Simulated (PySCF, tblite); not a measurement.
# C₉H₁₈: changes of charge, part 3 of 3

tblite 0.8.0 and PySCF 2.14.0. Atoms count from 0. The steps go on from the part before.

## 17. Single point (C₉H₁₈): wB97X-D3(BJ)/def2-SVP

Geometry: PBE0-D3(BJ)/def2-SVP, that of another charge or spin state.

The job: settings as JSON, then the geometry in Å.

```
{"job": {"kind": "sp", "xc": "wB97X", "basis": "def2-SVP", "d3": "d3bj", "grid": 2}, "charge": 0, "multiplicity": 1}
C      3.355541     0.825578     0.174405
C      1.845447     0.734266     0.318853
C      1.115199     1.208593    -0.928227
C     -0.433410     1.175183    -0.813186
C     -0.964240    -0.195958    -0.681166
C     -0.902954    -1.075154    -1.867945
C     -1.541712    -0.671977     0.538055
C     -2.219224    -1.981535     0.601001
C     -1.486277     0.126804     1.778502
H      3.863450     0.482631     1.087125
H      3.675675     1.862073    -0.013701
H      3.716510     0.208074    -0.662545
H      1.524114     1.339634     1.185449
H      1.557033    -0.309229     0.548456
H      1.428250     0.611618    -1.800779
H      1.391162     2.250020    -1.157094
H     -0.758288     1.829798     0.005887
H     -0.834804     1.587901    -1.756491
H     -0.220989    -0.683795    -2.632862
H     -0.633006    -2.113258    -1.623409
H     -1.912236    -1.117917    -2.325037
H     -1.492891    -2.718522     1.003189
H     -3.044630    -1.961316     1.328295
H     -2.575038    -2.361233    -0.363716
H     -2.342446     0.833201     1.770755
H     -0.576450     0.734004     1.869493
H     -1.612962    -0.503930     2.668689
```

What it wrote:

```text
coarse grid: 20936 points
cycle   1  E = -353.6739353861  dE =  1.135e+00  |g| = 2.704e-01  |ddm| = 4.997e+00
cycle   2  E = -353.6981781509  dE = -2.424e-02  |g| = 1.089e-01  |ddm| = 4.999e-01
cycle   3  E = -353.7011077223  dE = -2.930e-03  |g| = 4.614e-02  |ddm| = 2.132e-01
cycle   4  E = -353.7017064190  dE = -5.987e-04  |g| = 1.155e-02  |ddm| = 6.721e-02
cycle   5  E = -353.7017381280  dE = -3.171e-05  |g| = 3.024e-03  |ddm| = 1.430e-02
cycle   6  E = -353.7017411473  dE = -3.019e-06  |g| = 7.930e-04  |ddm| = 6.161e-03
final grid: 197568 points
cycle   7  E = -353.7432250738  dE = -3.377e-05  |g| = 2.949e-03  |ddm| = 3.104e-02
cycle   8  E = -353.7432266494  dE = -1.576e-06  |g| = 1.901e-03  |ddm| = 6.755e-03
cycle   9  E = -353.7432275679  dE = -9.185e-07  |g| = 2.599e-04  |ddm| = 2.185e-03
cycle  10  E = -353.7432275799  dE = -1.205e-08  |g| = 1.889e-04  |ddm| = 6.078e-04
cycle  11  E = -353.7432275888  dE = -8.927e-09  |g| = 2.194e-05  |ddm| = 2.093e-04
converged SCF energy = -353.7432275888
```

Wall time 28 s (1 thread of Intel Xeon Platinum 8259CL at 2.50GHz, shared host); peak memory 1.1 GiB.

Energy -353.743228 Eh. This run belongs to a set with a faulty input, which the set's summary names.

## 18. Single point (C9H18+ (quartet)): wB97X-D3(BJ)/def2-SVP

Geometry: PBE0-D3(BJ)/def2-SVP, that of another charge or spin state.

The job, as its differences from that of step 17:

```diff
@@ -1,2 +1,2 @@
-{"job": {"kind": "sp", "xc": "wB97X", "basis": "def2-SVP", "d3": "d3bj", "grid": 2}, "charge": 0, "multiplicity": 1}
+{"job": {"kind": "sp", "xc": "wB97X", "basis": "def2-SVP", "d3": "d3bj", "grid": 2}, "charge": 1, "multiplicity": 4}
 C      3.355541     0.825578     0.174405
```

What it wrote:

```text
coarse grid: 20936 points
cycle   1  E = -353.1249328640  dE =  1.684e+00  |g| = 2.400e-01  |ddm| = 3.725e+00
cycle   2  E = -353.1649569631  dE = -4.002e-02  |g| = 1.330e-01  |ddm| = 7.274e-01
cycle   3  E = -353.1750081576  dE = -1.005e-02  |g| = 5.476e-02  |ddm| = 2.159e-01
cycle   4  E = -353.1773579524  dE = -2.350e-03  |g| = 1.311e-02  |ddm| = 1.474e-01
cycle   5  E = -353.1776670243  dE = -3.091e-04  |g| = 9.809e-03  |ddm| = 4.470e-02
cycle   6  E = -353.1778568711  dE = -1.898e-04  |g| = 4.330e-03  |ddm| = 3.912e-02
cycle   7  E = -353.1779651396  dE = -1.083e-04  |g| = 4.027e-03  |ddm| = 2.352e-02
cycle   8  E = -353.1780362981  dE = -7.116e-05  |g| = 3.143e-03  |ddm| = 1.592e-02
cycle   9  E = -353.1781695177  dE = -1.332e-04  |g| = 2.176e-03  |ddm| = 3.575e-02
cycle  10  E = -353.1782514946  dE = -8.198e-05  |g| = 1.324e-03  |ddm| = 3.202e-02
cycle  11  E = -353.1782816170  dE = -3.012e-05  |g| = 1.154e-03  |ddm| = 1.508e-02
cycle  12  E = -353.1783080161  dE = -2.640e-05  |g| = 9.067e-04  |ddm| = 1.646e-02
cycle  13  E = -353.1783268152  dE = -1.880e-05  |g| = 7.709e-04  |ddm| = 1.381e-02
cycle  14  E = -353.1783384675  dE = -1.165e-05  |g| = 7.017e-04  |ddm| = 8.701e-03
cycle  15  E = -353.1783508610  dE = -1.239e-05  |g| = 7.081e-04  |ddm| = 1.249e-02
cycle  16  E = -353.1783537188  dE = -2.858e-06  |g| = 5.551e-04  |ddm| = 3.157e-03
final grid: 197568 points
cycle  17  E = -353.2202928148  dE = -3.627e-05  |g| = 2.097e-03  |ddm| = 2.255e-02
cycle  18  E = -353.2202968713  dE = -4.057e-06  |g| = 1.337e-03  |ddm| = 5.347e-03
cycle  19  E = -353.2202990187  dE = -2.147e-06  |g| = 5.546e-04  |ddm| = 1.875e-03
cycle  20  E = -353.2203014805  dE = -2.462e-06  |g| = 5.085e-04  |ddm| = 2.477e-03
cycle  21  E = -353.2203036851  dE = -2.205e-06  |g| = 4.849e-04  |ddm| = 2.261e-03
cycle  22  E = -353.2203128959  dE = -9.211e-06  |g| = 3.813e-04  |ddm| = 1.079e-02
cycle  23  E = -353.2203211778  dE = -8.282e-06  |g| = 2.865e-04  |ddm| = 1.292e-02
cycle  24  E = -353.2203264753  dE = -5.297e-06  |g| = 2.207e-04  |ddm| = 1.243e-02
cycle  25  E = -353.2203285544  dE = -2.079e-06  |g| = 1.536e-04  |ddm| = 7.662e-03
cycle  26  E = -353.2203295294  dE = -9.750e-07  |g| = 1.118e-04  |ddm| = 5.799e-03
cycle  27  E = -353.2203298740  dE = -3.446e-07  |g| = 7.431e-05  |ddm| = 3.048e-03
cycle  28  E = -353.2203299816  dE = -1.075e-07  |g| = 5.496e-05  |ddm| = 1.541e-03
cycle  29  E = -353.2203300444  dE = -6.282e-08  |g| = 4.333e-05  |ddm| = 8.629e-04
cycle  30  E = -353.2203300800  dE = -3.560e-08  |g| = 2.940e-05  |ddm| = 7.901e-04
cycle  31  E = -353.2203300933  dE = -1.329e-08  |g| = 2.043e-05  |ddm| = 4.823e-04
cycle  32  E = -353.2203300992  dE = -5.956e-09  |g| = 1.480e-05  |ddm| = 4.656e-04
converged SCF energy = -353.2203300992
```

Wall time 1.8 min (1 thread of Intel Xeon Platinum 8259CL at 2.50GHz, shared host); peak memory 1.1 GiB.

Energy -353.220330 Eh. This run belongs to a set with a faulty input, which the set's summary names.

## 19. Changes of charge: wB97X-D3(BJ)/def2-SVP

This step combines the energies above: geometries from PBE0-D3(BJ)/def2-SVP, zero-point and thermal terms from GFN2-xTB.

The job: settings as JSON, then the geometry in Å.

```
{"job": {"kind": "rx", "dirs": [1], "geom": {"xc": "PBE0", "basis": "def2-SVP", "d3": "d3bj", "grid": 1}, "level": {"xc": "wB97X", "basis": "def2-SVP", "d3": "d3bj"}}, "charge": 0, "multiplicity": 1}
C      3.353268     0.554825     0.336165
C      1.840847     0.702949     0.381919
C      1.231123     1.089056    -0.958848
C     -0.297938     1.191800    -0.934469
C     -0.980146    -0.129904    -0.696589
C     -0.927840    -1.097280    -1.853094
C     -1.576485    -0.490392     0.459589
C     -2.205491    -1.854599     0.597315
C     -1.668512     0.373360     1.683164
H      3.764702     0.281508     1.319816
H      3.840877     1.491527     0.020855
H      3.655650    -0.227643    -0.378593
H      1.563758     1.461581     1.135371
H      1.382381    -0.239570     0.727277
H      1.539486     0.353453    -1.723691
H      1.651376     2.055395    -1.288682
H     -0.594022     1.935835    -0.180485
H     -0.638877     1.591182    -1.905789
H     -0.496086    -0.631420    -2.750625
H     -0.319468    -1.988750    -1.622443
H     -1.930558    -1.466770    -2.123791
H     -1.493569    -2.663465     0.364601
H     -2.578823    -2.026626     1.616904
H     -3.059016    -1.982340    -0.090596
H     -2.715858     0.464277     2.018166
H     -1.270887     1.385070     1.539493
H     -1.114664    -0.084377     2.521528
```

Output (the driver's rows laid out field by field):

```text
ionisation and electron attachment, wB97X-D3(BJ)/def2-SVP // PBE0-D3(BJ)/def2-SVP

row 1
  change                  oxidation
  charge                  1
  multiplicity            2
  vertical_ev             14.9309
  vertical_s2             3.757
  formula                 C9H18
  smiles                  CCCC[C](C)[C+](C)C
  kept                    yes
  pieces                  1
  point_group             C1
  adiabatic_electronic_ev 14.5929
  adiabatic_ev            14.4835
  free_energy_ev          14.4598
  s2                      3.759
  bonds_moved             4 6 1.35 1.431; 6 7 1.509 1.476; 4 5 1.509 1.478; 3 4 1.506 1.476
  spin_on                 4 C 1.06; 6 C 0.978; 2 C 0.156; 3 C 0.155
  charge_moved            15 H 0.114; 4 C 0.084
  vertical_back_ev        14.2288
  relaxation_parent_ev    0.3641
  relaxation_ion_ev       0.3381
  reorganisation_ev       0.7022
```

It took 4.1 min on 1 thread of Intel Xeon Platinum 8259CL at 2.50GHz, shared host; peak memory 1.1 GiB.

Diagnosis: the input is at fault (one of the partners is given too high a spin), so its values are no properties of the molecule.

## 20. Results

This closing draws on all 3 parts.

| quantity | value |
| --- | --- |
| strongest single infrared mode (GFN2-xTB) | 3026 cm⁻¹, 67 km/mol |
| zero-point energy (GFN2-xTB) | 154.8 kcal/mol |
| point group | C1 |
| rotational constants (main isotopes) | 2.16, 0.90, 0.80 GHz |
| ionisation energy (wB97X-D3(BJ)/ma-def2-SVP) | vertical 8.21 eV, adiabatic 7.84 eV |
| runs | 0 failed, 1 ended on unsound input |

No mode is imaginary among the 75: a minimum at this level. GFN2-xTB is a fitted tight-binding method: band positions and strengths are rough. Its intensities can rank the bands wrongly. Relaxing lowered the energy by 0.082 eV in 3 steps; the close pair that moved most is C4–C6, from 1.334 to 1.350 Å (PBE0/def2-SVP). At wB97X-D3(BJ)/ma-def2-SVP, relaxation with the zero-point term after oxidation moves the energy taken up from 8.21 eV (vertical) to 7.84 eV (adiabatic, with zero-point energy).
